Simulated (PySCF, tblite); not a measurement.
# C7H5F3: changes of charge

Aim: compute the changes of charge of C7H5F3 (`FC(F)(F)c1ccccc1`).

Programs: tblite 0.8.0 and PySCF 2.14.0, with routines of our own; each step states its level. All values are computed. Atoms count from 0.

## 1. The starting structure

15 atoms, charge 0, multiplicity 1; geometry from: start built from the parent or by distance geometry.

## 2. Relaxing the molecule with GFN2-xTB

What the job is given:

```
{"job": {"kind": "relax", "xc": "GFN2-xTB", "basis": "xTB"}, "charge": 0, "multiplicity": 1}
F      2.738300     0.454000    -1.167500
C      2.150200     0.029700    -0.017300
F      2.628000     0.888000     1.003900
F      2.705800    -1.192200     0.276600
C      0.687900     0.016800     0.012300
C     -0.006900    -1.146300    -0.290900
C     -1.372800    -1.198800    -0.311900
C     -2.044400    -0.033000    -0.017800
C     -1.430000     1.150200     0.266900
C     -0.062500     1.149800     0.276700
H      0.545500    -2.064000    -0.508000
H     -1.903500    -2.133000    -0.524900
H     -3.151300    -0.037400    -0.009000
H     -2.001100     2.045700     0.472200
H      0.507900     2.086400     0.494800
```

The run is started by

```
$ OMP_NUM_THREADS=1 python redox_run.py task.json out
```

One launch serves the whole session: the jobs run in the order shown.

The log of the run:

```text
step      E/eV     max force
  0    -863.19218    2.612
  1    -863.41284    0.717
  2    -863.44344    0.439
  3    -863.45496    0.263
  4    -863.46015    0.177
  5    -863.46194    0.106
  6    -863.46292    0.089
  7    -863.46393    0.082
  8    -863.46457    0.060
  9    -863.46491    0.047
 10    -863.46511    0.035
 11    -863.46527    0.036
 12    -863.46540    0.025
 13    -863.46550    0.027
 14    -863.46561    0.029
 15    -863.46573    0.033
 16    -863.46586    0.030
 17    -863.46599    0.034
 18    -863.46612    0.035
 19    -863.46625    0.034
 20    -863.46636    0.030
 21    -863.46644    0.019
 22    -863.46649    0.019
 23    -863.46655    0.019
 24    -863.46661    0.022
 25    -863.46667    0.022
 26    -863.46672    0.017
 27    -863.46676    0.022
 28    -863.46681    0.022
 29    -863.46685    0.017
 30    -863.46688    0.011
 31    -863.46689    0.008
```

The steps of the relaxation:

| step | energy from step 0 (eV) | largest force (eV/Å) |
| --- | --- | --- |
| 0 | 0.0000 | 2.6120 |
| 1 | -0.2207 | 0.7175 |
| 2 | -0.2513 | 0.4388 |
| 3 | -0.2628 | 0.2630 |
| 4 | -0.2680 | 0.1771 |
| 5 | -0.2698 | 0.1057 |
| 6 | -0.2707 | 0.0894 |
| 7 | -0.2717 | 0.0817 |
| 8 | -0.2724 | 0.0597 |
| 9 | -0.2727 | 0.0469 |
| 10 | -0.2729 | 0.0354 |
| 11 | -0.2731 | 0.0361 |
| 12 | -0.2732 | 0.0252 |
| 13 | -0.2733 | 0.0273 |
| 14 | -0.2734 | 0.0286 |
| 15 | -0.2736 | 0.0333 |
| 16 | -0.2737 | 0.0300 |
| 17 | -0.2738 | 0.0344 |
| 18 | -0.2739 | 0.0345 |
| 19 | -0.2741 | 0.0339 |
| 20 | -0.2742 | 0.0304 |
| 21 | -0.2743 | 0.0191 |
| 22 | -0.2743 | 0.0192 |
| 23 | -0.2744 | 0.0190 |
| 24 | -0.2744 | 0.0222 |
| 25 | -0.2745 | 0.0222 |
| 26 | -0.2745 | 0.0172 |
| 27 | -0.2746 | 0.0215 |
| 28 | -0.2746 | 0.0220 |
| 29 | -0.2747 | 0.0171 |
| 30 | -0.2747 | 0.0114 |
| 31 | -0.2747 | 0.0084 |

Close pairs (by a distance rule), those that changed most:

| bond | before (Å) | after (Å) | change (Å) |
| --- | --- | --- | --- |
| C1–F2 | 1.417 | 1.343 | -0.074 |
| C1–C4 | 1.463 | 1.502 | +0.039 |
| C9–H14 | 1.118 | 1.079 | -0.039 |
| C1–F3 | 1.374 | 1.341 | -0.033 |
| C7–H12 | 1.107 | 1.080 | -0.027 |
| C7–C8 | 1.363 | 1.385 | +0.022 |
| C5–C6 | 1.367 | 1.384 | +0.017 |
| C6–H11 | 1.095 | 1.079 | -0.016 |

The end geometry stands in the next job.

## 3. Infrared spectrum with GFN2-xTB

What the job is given:

```
{"job": {"kind": "ir", "xc": "GFN2-xTB", "basis": "xTB"}, "charge": 0, "multiplicity": 1}
F      2.666289     0.458174    -1.157510
C      2.170180     0.037531     0.024729
F      2.668415     0.873264     0.950630
F      2.726326    -1.161204     0.255401
C      0.668854     0.000883     0.023662
C      0.003125    -1.179180    -0.277920
C     -1.380342    -1.189664    -0.303374
C     -2.090162    -0.031673    -0.032391
C     -1.419781     1.144326     0.261681
C     -0.037003     1.166929     0.289372
H      0.565247    -2.077189    -0.483089
H     -1.903335    -2.104685    -0.534823
H     -3.169505    -0.045414    -0.049972
H     -1.972796     2.047074     0.469947
H      0.495659     2.076807     0.519834
```

The log of the run:

```text
mode    cm-1     km/mol
  1       4.6      0.07
  2     118.5      0.70
  3     175.9      1.41
  4     289.6      0.65
  5     325.8      9.39
  6     364.6      1.96
  7     369.0      2.00
  8     439.4      3.74
  9     519.0      2.47
 10     551.0      8.73
 11     588.0      0.06
 12     602.1     32.26
 13     669.3     10.53
 14     738.4      0.15
 15     763.5     35.18
 16     877.6      0.03
 17     908.7      1.18
 18     929.3      0.04
 19     936.2      0.08
 20     967.7     27.62
 21    1028.6    313.96
 22    1062.9    220.25
 23    1070.2    112.02
 24    1084.6     16.49
 25    1128.1     13.02
 26    1181.5      0.03
 27    1196.4      7.01
 28    1256.1    161.70
 29    1281.1      1.19
 30    1324.7      0.53
 31    1436.2      3.86
 32    1469.3      3.63
 33    1594.7      0.31
 34    1597.3      2.69
 35    3088.4      2.35
 36    3094.9      3.47
 37    3099.2     21.92
 38    3105.5     35.03
 39    3107.7      9.05
ZPE 265.246  H(298)-E 289.677  G(298)-E 175.663 kJ/mol  S 382.41 J/(mol K)
```

Which atoms move in the most intense modes:

| cm⁻¹ | km/mol | atoms |
| --- | --- | --- |
| 602 | 32.3 | F0 14 %, F2 14 %, F3 14 %, C4 12 % |
| 764 | 35.2 | H12 19 %, C4 18 %, H13 15 %, H11 15 % |
| 968 | 27.6 | C9 21 %, C5 21 %, C7 15 % |
| 1029 | 314.0 | C1 73 %, F0 18 % |
| 1063 | 220.2 | C1 66 %, F2 15 % |
| 1070 | 112.0 | C1 30 %, C9 11 %, F3 11 % |
| 1256 | 161.7 | C1 37 %, C4 31 % |
| 3106 | 35.0 | H10 31 %, H14 26 %, H13 22 %, H11 13 % |

## 4. Relaxing the molecule at PBE0-D3(BJ)/def2-SVP

The job, as its differences from that of step 3:

```diff
@@ -1,2 +1,2 @@
-{"job": {"kind": "ir", "xc": "GFN2-xTB", "basis": "xTB"}, "charge": 0, "multiplicity": 1}
+{"job": {"xc": "PBE0", "basis": "def2-SVP", "d3": "d3bj", "grid": 1, "kind": "geom"}, "charge": 0, "multiplicity": 1}
 F      2.666289     0.458174    -1.157510
```

The log of the run:

```text
step   0  E = -568.28995140  max force = 0.017675
step   1  E = -568.29124849  max force = 0.007578
step   2  E = -568.29132199  max force = 0.001940
step   3  E = -568.29135645  max force = 0.000664
step   4  E = -568.29135185  max force = 0.000772
step   5  E = -568.29136059  max force = 0.000431
optimisation converged
```

It took 63 s on 1 thread of Arm Neoverse V2, shared host; peak memory 0.67 GiB.

Relaxation path:

| step | energy from step 0 (eV) | largest force component (eV/Å) |
| --- | --- | --- |
| 0 | 0.0000 | 0.9089 |
| 1 | -0.0353 | 0.3897 |
| 2 | -0.0373 | 0.0998 |
| 3 | -0.0382 | 0.0341 |
| 4 | -0.0381 | 0.0397 |
| 5 | -0.0383 | 0.0222 |

Distances of close pairs at the start and the end, largest changes first:

| bond | before (Å) | after (Å) | change (Å) |
| --- | --- | --- | --- |
| C8–H13 | 1.079 | 1.092 | +0.013 |
| C6–H11 | 1.079 | 1.092 | +0.013 |
| C7–H12 | 1.080 | 1.093 | +0.013 |
| C5–H10 | 1.079 | 1.092 | +0.013 |
| C9–H14 | 1.079 | 1.091 | +0.012 |
| F0–C1 | 1.349 | 1.339 | -0.010 |
| C8–C9 | 1.383 | 1.393 | +0.010 |
| C6–C7 | 1.385 | 1.395 | +0.010 |

The final coordinates are the input of the step that follows.

| at the end point | value |
| --- | --- |
| point group (found at 0.08 Å tolerance) | C1 |
| rotational constants (GHz, main isotopes) | 2.857, 0.948, 0.812 |
| dipole moment (D) | 2.60 |

## 5. Harmonic vibrations (C₇H₅F₃): PBE0-D3(BJ)/def2-SVP

What the job is given:

```
{"job": {"xc": "PBE0", "basis": "def2-SVP", "d3": "d3bj", "grid": 2, "kind": "hessian"}, "charge": 0, "multiplicity": 1}
F      2.633759     0.178396    -1.289013
C      2.188547     0.023182    -0.035490
F      2.701788     1.021430     0.689694
F      2.709222    -1.120190     0.422084
C      0.685954     0.006933     0.015318
C      0.000306    -1.179396    -0.251466
C     -1.391699    -1.189041    -0.255994
C     -2.098725    -0.016418     0.008449
C     -1.412344     1.165839     0.280197
C     -0.019359     1.179913     0.284107
H      0.560143    -2.095569    -0.449393
H     -1.927698    -2.117810    -0.463901
H     -3.191269    -0.025446     0.005857
H     -1.964657     2.083772     0.493535
H      0.524747     2.100390     0.502930
```

The log of the run:

```text
coarse grid: 13960 points
cycle   1  E = -568.0654651450  dE =  1.713e+00  |g| = 8.995e-01  |ddm| = 4.718e+00
cycle   2  E = -567.9259128244  dE =  1.396e-01  |g| = 1.302e+00  |ddm| = 1.727e+00
cycle   3  E = -568.2110859865  dE = -2.852e-01  |g| = 9.417e-02  |ddm| = 1.065e+00
cycle   4  E = -568.2124579205  dE = -1.372e-03  |g| = 6.230e-02  |ddm| = 1.775e-01
cycle   5  E = -568.2135080797  dE = -1.050e-03  |g| = 1.270e-02  |ddm| = 7.617e-02
cycle   6  E = -568.2135494288  dE = -4.135e-05  |g| = 2.988e-03  |ddm| = 1.652e-02
cycle   7  E = -568.2135516419  dE = -2.213e-06  |g| = 5.381e-04  |ddm| = 3.792e-03
final grid: 140128 points
cycle   8  E = -568.2914180880  dE = -3.809e-05  |g| = 6.755e-03  |ddm| = 4.081e-02
cycle   9  E = -568.2914150981  dE =  2.990e-06  |g| = 8.173e-03  |ddm| = 1.637e-02
cycle  10  E = -568.2914292054  dE = -1.411e-05  |g| = 7.449e-04  |ddm| = 8.425e-03
cycle  11  E = -568.2914293057  dE = -1.003e-07  |g| = 2.303e-04  |ddm| = 8.302e-04
cycle  12  E = -568.2914293157  dE = -9.995e-09  |g| = 8.905e-05  |ddm| = 3.272e-04
cycle  13  E = -568.2914293177  dE = -1.945e-09  |g| = 3.142e-05  |ddm| = 1.356e-04
cycle  14  E = -568.2914293179  dE = -2.660e-10  |g| = 6.741e-06  |ddm| = 4.086e-05
cycle  15  E = -568.2914293179  dE = -8.868e-12  |g| = 1.223e-06  |ddm| = 7.437e-06
converged SCF energy = -568.2914293179

mode    cm-1
  1      15.8
  2     131.2
  3     199.0
  4     324.4
  5     345.7
  6     406.0
  7     415.7
  8     498.3
  9     592.8
 10     610.8
 11     629.3
 12     672.9
 13     719.1
 14     794.6
 15     798.2
 16     868.2
 17     954.7
 18    1008.2
 19    1018.6
 20    1031.8
 21    1059.2
 22    1103.6
 23    1110.4
 24    1173.5
 25    1191.2
 26    1227.2
 27    1248.9
 28    1331.8
 29    1372.1
 30    1409.3
 31    1493.4
 32    1546.8
 33    1679.2
 34    1700.1
 35    3208.7
 36    3218.9
 37    3226.6
 38    3234.6
 39    3238.2
ZPE 279.979  H(298)-E 302.936  G(298)-E 192.865 kJ/mol  S 369.18 J/(mol K)
```

Run time: 11 min. Hardware: 1 thread of Arm Neoverse V2, shared host; peak memory 2.4 GiB.

Zero-point energy 279.98 kJ/mol (xTB gave 265.25).

## 6. Single point (C7H5F3): wB97X-D3(BJ)/ma-def2-SVP

Geometry: PBE0-D3(BJ)/def2-SVP.

The job, as its differences from that of step 5:

```diff
@@ -1,2 +1,2 @@
-{"job": {"xc": "PBE0", "basis": "def2-SVP", "d3": "d3bj", "grid": 2, "kind": "hessian"}, "charge": 0, "multiplicity": 1}
+{"job": {"kind": "sp", "xc": "wB97X", "basis": "ma-def2-SVP", "d3": "d3bj", "grid": 2}, "charge": 0, "multiplicity": 1}
 F      2.633759     0.178396    -1.289013
```

The log of the run:

```text
coarse grid: 13960 points
cycle   1  E = -568.7973498254  dE =  2.195e+00  |g| = 9.144e-01  |ddm| = 1.027e+01
cycle   2  E = -568.8195180018  dE = -2.217e-02  |g| = 9.492e-01  |ddm| = 2.743e+00
cycle   3  E = -568.9623204171  dE = -1.428e-01  |g| = 6.566e-02  |ddm| = 1.456e+00
cycle   4  E = -568.9631575693  dE = -8.372e-04  |g| = 2.995e-02  |ddm| = 1.988e-01
cycle   5  E = -568.9633664782  dE = -2.089e-04  |g| = 7.346e-03  |ddm| = 8.707e-02
cycle   6  E = -568.9633807277  dE = -1.425e-05  |g| = 1.969e-03  |ddm| = 1.671e-02
cycle   7  E = -568.9633819473  dE = -1.220e-06  |g| = 4.386e-04  |ddm| = 5.491e-03
final grid: 140128 points
cycle   8  E = -569.0421365312  dE = -2.854e-05  |g| = 4.711e-03  |ddm| = 1.090e-01
cycle   9  E = -569.0421374225  dE = -8.913e-07  |g| = 4.280e-03  |ddm| = 1.293e-02
cycle  10  E = -569.0421401542  dE = -2.732e-06  |g| = 3.988e-04  |ddm| = 5.421e-03
cycle  11  E = -569.0421401851  dE = -3.090e-08  |g| = 1.332e-04  |ddm| = 1.054e-03
cycle  12  E = -569.0421401902  dE = -5.083e-09  |g| = 3.713e-05  |ddm| = 5.206e-04
converged SCF energy = -569.0421401902
```

Wall time 17 s (1 thread of Arm Neoverse V2, shared host); peak memory 0.98 GiB.

The fields below are evaluated on a grid from the run's orbitals.

Frontier orbitals at wB97X/ma-def2-SVP, with the share of their density that lies nearest to each atom:

| orbital | energy (eV) | lies on |
| --- | --- | --- |
| HOMO | -10.15 | 4 C atoms about 21 % each |
| LUMO | 0.90 | C4, C7 about 22 % each; C5, C9 about 9 % each; C8 7 % |

ELF in a plane through or near 12 of the atoms.

Ten even steps from '0' (0.00) to '9' (1.00):
```
0000000000000000000000000000
0000000000000000000000000000
0000000000000000000000000000
0000000000068410037730000000
0000000000499960199993000000
0000012320299981399993000000
0000147872089747669840000000
0000268872025458473400000000
0000146763248537548636760000
0000001324923650163299995000
0000001333924650163299995000
0000023552248537548647861000
0000146751035458374400000000
0000035651089647569840000000
0000001210599971399992000000
0000000000699950199992000000
0000000000167400037730000000
0000000000000000000000000000
0000000000000000000000000000
0000000000000000000000000000
```
The map spans 11.6 Å across and 9.5 Å up, centred on the molecule. Atoms in the plane (x, y in Å): C1 (-2.2, 0.0), C4 (-0.7, 0.0), C5 (0.0, -1.2), C6 (1.4, -1.2), C7 (2.1, 0.0), C8 (1.4, 1.2), C9 (0.0, 1.2), H10 (-0.5, -2.1), H11 (1.9, -2.2), H12 (3.2, 0.0), H13 (2.0, 2.2), H14 (-0.5, 2.2).

log10 of the density (e/Å³) in the same plane.

Values, 10 rows by 14 columns:
```
-4.0 -4.0 -4.0 -4.0 -4.0 -4.0 -4.0 -4.0 -4.0 -4.0 -4.0 -4.0 -4.0 -4.0
-4.0 -4.0 -4.0 -4.0 -3.9 -3.1 -2.6 -2.8 -2.9 -2.6 -3.0 -3.9 -4.0 -4.0
-4.0 -4.0 -3.4 -2.4 -2.2 -1.6 -0.7 -1.0 -1.3 -0.6 -1.4 -2.9 -4.0 -4.0
-4.0 -3.6 -1.8 -0.4 -0.2 -1.1  0.1  0.2  0.1  0.2 -1.0 -2.4 -3.5 -4.0
-4.0 -3.4 -1.6 -0.1  0.2 -0.5  0.2  0.3  0.1  0.2 -0.5 -1.2 -2.5 -3.9
-3.9 -3.4 -2.0 -0.6  1.0  0.2  1.0 -0.2 -0.5  0.8  0.2 -0.5 -2.1 -3.7
-4.0 -3.5 -1.8 -0.4 -0.3 -1.0  0.1  1.5  0.4  0.2 -1.0 -1.9 -3.0 -4.0
-4.0 -4.0 -2.9 -1.8 -1.7 -1.2  0.2 -0.4 -0.7  0.2 -1.1 -2.7 -4.0 -4.0
-4.0 -4.0 -4.0 -3.9 -3.4 -2.4 -1.8 -2.1 -2.2 -1.7 -2.3 -3.4 -4.0 -4.0
-4.0 -4.0 -4.0 -4.0 -4.0 -4.0 -3.7 -3.8 -3.8 -3.6 -3.9 -4.0 -4.0 -4.0
```
The map spans 11.6 Å across and 9.5 Å up, centred on the molecule. Atoms in the plane (x, y in Å): C1 (-2.2, 0.0), C4 (-0.7, 0.0), C5 (0.0, -1.2), C6 (1.4, -1.2), C7 (2.1, 0.0), C8 (1.4, 1.2), C9 (0.0, 1.2), H10 (-0.5, -2.1), H11 (1.9, -2.2), H12 (3.2, 0.0), H13 (2.0, 2.2), H14 (-0.5, 2.2).

On the surface of density 0.002 e/bohr³ the electrostatic potential runs from -0.68 V near F0 to 1.12 V near H12.

## 7. Single point (C₇H₅F₃+ (doublet)): wB97X-D3(BJ)/ma-def2-SVP

Geometry: PBE0-D3(BJ)/def2-SVP, that of another charge or spin state.

The job, as its differences from that of step 6:

```diff
@@ -1,2 +1,2 @@
-{"job": {"kind": "sp", "xc": "wB97X", "basis": "ma-def2-SVP", "d3": "d3bj", "grid": 2}, "charge": 0, "multiplicity": 1}
+{"job": {"kind": "sp", "xc": "wB97X", "basis": "ma-def2-SVP", "d3": "d3bj", "grid": 2}, "charge": 1, "multiplicity": 2}
 F      2.633759     0.178396    -1.289013
```

The log of the run:

```text
final grid: 140128 points
cycle   1  E = -568.6762366566  dE = -5.048e-11  |g| = 3.138e-06  |ddm| = 1.454e-05
converged SCF energy = -568.6762366566
```

Wall time 99 s (1 thread of Arm Neoverse V2, shared host); peak memory 1.2 GiB.

## 8. Geometry optimisation with GFN2-xTB

This step treats C7H5F3+ (doublet), labelled `FC(F)(F)[C]1C=CC=C[CH+]1` (the label fixes atoms and charge, not where charge and spin sit).

What the job is given:

```
{"job": {"kind": "relax", "xc": "GFN2-xTB", "basis": "xTB"}, "charge": 1, "multiplicity": 2}
F      2.650000     0.172300    -1.294300
C      2.177800     0.031800    -0.058500
F      2.719200     1.013800     0.692900
F      2.706700    -1.105600     0.401500
C      0.682700     0.003100     0.026700
C     -0.010700    -1.181100    -0.260200
C     -1.391300    -1.183200    -0.267000
C     -2.087300    -0.007400     0.013500
C     -1.403300     1.159000     0.279000
C     -0.028700     1.177200     0.289400
H      0.553200    -2.099500    -0.456300
H     -1.936200    -2.124500    -0.464000
H     -3.202400    -0.023100     0.022500
H     -1.957200     2.081900     0.484700
H      0.517300     2.117300     0.503400
```

The log of the run:

```text
step      E/eV     max force
  0    -848.39317    1.801
  1    -848.49700    0.566
  2    -848.51471    0.414
  3    -848.52181    0.193
  4    -848.52772    0.196
  5    -848.53431    0.242
  6    -848.54631    0.426
  7    -848.55844    0.478
  8    -848.58820    0.489
  9    -848.60318    0.335
 10    -848.61263    0.236
 11    -848.61638    0.142
 12    -848.61950    0.121
 13    -848.62212    0.135
 14    -848.62512    0.166
 15    -848.62758    0.134
 16    -848.62962    0.098
 17    -848.63138    0.101
 18    -848.63291    0.094
 19    -848.63407    0.084
 20    -848.63494    0.064
 21    -848.63578    0.074
 22    -848.63655    0.074
 23    -848.63711    0.057
 24    -848.63750    0.043
 25    -848.63784    0.045
 26    -848.63816    0.053
 27    -848.63844    0.043
 28    -848.63864    0.029
 29    -848.63882    0.033
 30    -848.63900    0.030
 31    -848.63917    0.036
 32    -848.63931    0.028
 33    -848.63943    0.025
 34    -848.63952    0.021
 35    -848.63957    0.017
 36    -848.63960    0.016
 37    -848.63962    0.013
 38    -848.63965    0.015
 39    -848.63968    0.017
 40    -848.63972    0.018
 41    -848.63977    0.018
 42    -848.63983    0.028
 43    -848.63993    0.034
 44    -848.64003    0.030
 45    -848.64013    0.034
 46    -848.64025    0.036
 47    -848.64041    0.040
 48    -848.64059    0.045
 49    -848.64075    0.031
 50    -848.64086    0.027
 51    -848.64094    0.024
 52    -848.64102    0.028
 53    -848.64110    0.028
 54    -848.64119    0.025
 55    -848.64126    0.023
 56    -848.64135    0.028
 57    -848.64145    0.030
 58    -848.64156    0.033
 59    -848.64169    0.036
 60    -848.64185    0.031
 61    -848.64203    0.051
 62    -848.64227    0.046
 63    -848.64244    0.034
 64    -848.64260    0.030
 65    -848.64271    0.022
 66    -848.64289    0.035
 67    -848.64297    0.024
 68    -848.64307    0.027
 69    -848.64320    0.034
 70    -848.64338    0.040
 71    -848.64352    0.037
 72    -848.64364    0.033
 73    -848.64381    0.030
 74    -848.64408    0.036
 75    -848.64441    0.044
 76    -848.64471    0.052
 77    -848.64481    0.078
 78    -848.64461    0.129
 79    -848.64518    0.027
 80    -848.64529    0.024
 81    -848.64547    0.043
 82    -848.64551    0.010
 83    -848.64553    0.009
```

Relaxation path: (not every step is listed)

| step | energy from step 0 (eV) | largest force (eV/Å) |
| --- | --- | --- |
| 0 | 0.0000 | 1.8009 |
| 1 | -0.1038 | 0.5659 |
| 2 | -0.1215 | 0.4141 |
| 3 | -0.1286 | 0.1932 |
| 4 | -0.1345 | 0.1964 |
| 5 | -0.1411 | 0.2419 |
| 6 | -0.1531 | 0.4258 |
| 7 | -0.1653 | 0.4780 |
| 8 | -0.1950 | 0.4891 |
| 15 | -0.2344 | 0.1343 |
| 22 | -0.2434 | 0.0739 |
| 29 | -0.2456 | 0.0333 |
| 36 | -0.2464 | 0.0157 |
| 43 | -0.2468 | 0.0345 |
| 50 | -0.2477 | 0.0266 |
| 57 | -0.2483 | 0.0301 |
| 64 | -0.2494 | 0.0303 |
| 71 | -0.2503 | 0.0373 |
| 78 | -0.2514 | 0.1290 |
| 79 | -0.2520 | 0.0271 |
| 80 | -0.2521 | 0.0241 |
| 81 | -0.2523 | 0.0428 |
| 82 | -0.2523 | 0.0105 |
| 83 | -0.2524 | 0.0092 |

Distances of close pairs at the start and the end, largest changes first:

| bond | before (Å) | after (Å) | change (Å) |
| --- | --- | --- | --- |
| C1–C4 | 1.498 | 1.535 | +0.037 |
| C7–H12 | 1.115 | 1.084 | -0.032 |
| C1–F2 | 1.350 | 1.322 | -0.028 |
| C9–H14 | 1.108 | 1.082 | -0.026 |
| C6–H11 | 1.105 | 1.080 | -0.025 |
| C8–C9 | 1.375 | 1.394 | +0.019 |
| C4–C9 | 1.398 | 1.385 | -0.013 |
| C7–C8 | 1.378 | 1.390 | +0.012 |

The end geometry stands in the next job.

## 9. Harmonic vibrations with GFN2-xTB

What the job is given:

```
{"job": {"kind": "ir", "xc": "GFN2-xTB", "basis": "xTB"}, "charge": 1, "multiplicity": 2}
F      2.629042    -0.203599    -1.316309
C      2.212067     0.048080    -0.081444
F      2.719503     1.203910     0.311494
F      2.676903    -0.915315     0.716915
C      0.678678     0.038852    -0.009628
C     -0.021156    -1.124110    -0.337125
C     -1.409797    -1.156534    -0.397553
C     -2.101714    -0.041822     0.053535
C     -1.394784     1.112611     0.369032
C     -0.003269     1.156627     0.441220
H      0.523572    -2.063269    -0.425306
H     -1.941289    -2.047563    -0.699186
H     -3.182526    -0.079903     0.120795
H     -1.930702     2.060049     0.419885
H      0.535360     2.043950     0.746765
```

The log of the run:

```text
mode    cm-1     km/mol
  1      23.6      0.06
  2      98.1      3.53
  3     164.4      4.73
  4     242.9     41.48
  5     276.8      2.20
  6     335.7      8.92
  7     362.2     10.22
  8     400.0      4.32
  9     453.8      1.01
 10     514.6      4.38
 11     541.9     26.77
 12     579.4      2.94
 13     644.5     60.59
 14     652.3     84.16
 15     747.0     23.59
 16     794.2     21.54
 17     838.9     15.69
 18     875.8     35.92
 19     905.2     10.21
 20     915.4     13.21
 21    1023.6     63.81
 22    1035.2     88.16
 23    1058.9     83.18
 24    1069.1    196.29
 25    1096.5     44.20
 26    1120.4    163.68
 27    1131.8      9.20
 28    1157.8    405.61
 29    1200.0      2.29
 30    1308.0     23.51
 31    1349.2     27.20
 32    1373.8     16.72
 33    1395.9     12.60
 34    1442.9      2.66
 35    2961.1    228.09
 36    2971.4     68.97
 37    3033.9     68.63
 38    3064.9     44.93
 39    3082.8     70.38
ZPE 252.674  H(298)-E 278.393  G(298)-E 162.160 kJ/mol  S 389.85 J/(mol K)
```

The strongest bands and the atoms that carry them (share of the mass-weighted mode):

| cm⁻¹ | km/mol | atoms |
| --- | --- | --- |
| 652 | 84.2 | H12 15 %, C1 13 %, F3 12 %, F2 11 % |
| 1035 | 88.2 | C1 31 %, H13 15 %, H10 13 %, F3 11 % |
| 1059 | 83.2 | H12 20 %, H14 16 %, C1 16 % |
| 1069 | 196.3 | C1 51 %, F0 11 % |
| 1120 | 163.7 | C1 58 %, H10 12 % |
| 1158 | 405.6 | C1 43 %, C4 22 % |
| 2961 | 228.1 | H13 89 % |
| 3083 | 70.4 | H11 88 % |

(Continued in part 2 of 3.)
